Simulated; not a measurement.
# CsAsF6: the cost of one run

Program: an electronic-structure code. Level of theory: DFT PBE, scalar-relativistic, plane waves, PAW. These are calculated values, not measurements.

## 1. Starting point

The structure is trigonal, space group R-3 (No. 148). Conventional cell: a = 7.712 Å, b = 7.712 Å, c = 7.866 Å, α = 90.00°, β = 90.00°, γ = 120.00°. Cs (site symmetry -3) has 12 F at 3.10 to 3.24 Å as nearest neighbours. As (site symmetry -3) is surrounded by 6 F at 1.75 Å. Around F (site symmetry 1) lie 1 As at 1.75 Å.

Coordinates:

```cif
data_structure
_symmetry_space_group_name_H-M 'R-3:H'
_symmetry_Int_Tables_number 148
_cell_length_a 7.7117
_cell_length_b 7.7117
_cell_length_c 7.8661
_cell_angle_alpha 90.000
_cell_angle_beta 90.000
_cell_angle_gamma 120.000
_cell_volume 405.13
loop_
_atom_site_label
_atom_site_type_symbol
_atom_site_symmetry_multiplicity
_atom_site_Wyckoff_symbol
_atom_site_fract_x
_atom_site_fract_y
_atom_site_fract_z
_atom_site_occupancy
Cs1 Cs 3 b 0.00000 0.00000 0.50000 1
As1 As 3 a 0.00000 0.00000 0.00000 1
F1 F 18 f 0.72712 0.54013 0.46247 1
```

(A quick probe on a coarse mesh, which set the mesh and smearing, is not shown.)

## 3. Rough relaxation on the coarse mesh

input.yaml

```yaml
crystal:
  lattice:
    - [3.8558598264, 2.2261817087, 2.6220498946]
    - [-3.8558598264, 2.2261817087, 2.6220498946]
    - [0.0, -4.4523634175, 2.6220498946]
  atoms:
    - { symbol: Cs, position: [0.5, 0.5, 0.5] }
    - { symbol: As, position: [0.0, 0.0, 0.0] }
    - { symbol: F, position: [0.18959736, 0.2754783, 0.92234457] }
    - { symbol: F, position: [0.2754783, 0.92234457, 0.18959736] }
    - { symbol: F, position: [0.07765543, 0.81040264, 0.7245217] }
    - { symbol: F, position: [0.7245217, 0.07765543, 0.81040264] }
    - { symbol: F, position: [0.81040264, 0.7245217, 0.07765543] }
    - { symbol: F, position: [0.92234457, 0.18959736, 0.2754783] }
basis:
  ecutwfc: 420
kpoints:
  mp_grid: { grid: [3, 3, 3] }
hamiltonian:
  xc: pbe
scf:
  occupations: { method: gaussian, width: 0.1 }
  lower_state_search: "off"
output:
  forces: true
  stress: true
  eigenvalues: true
relax:
  adjacent_minimum: "off"
  f_tol: 0.04
  max_steps: 70
  cell: { stress_tol: 0.4 }
```

Run with:

```sh
dft run input.yaml --threads 1 --pin off --max-ram 2560MiB --backend cpu --events-out ev --progress --plain --runs-dir out
```

**Question.** How long does this run take on 1 thread of Arm Neoverse V1, shared host, and how much memory does it need?

About 25 s, with a peak of 0.37 GiB.
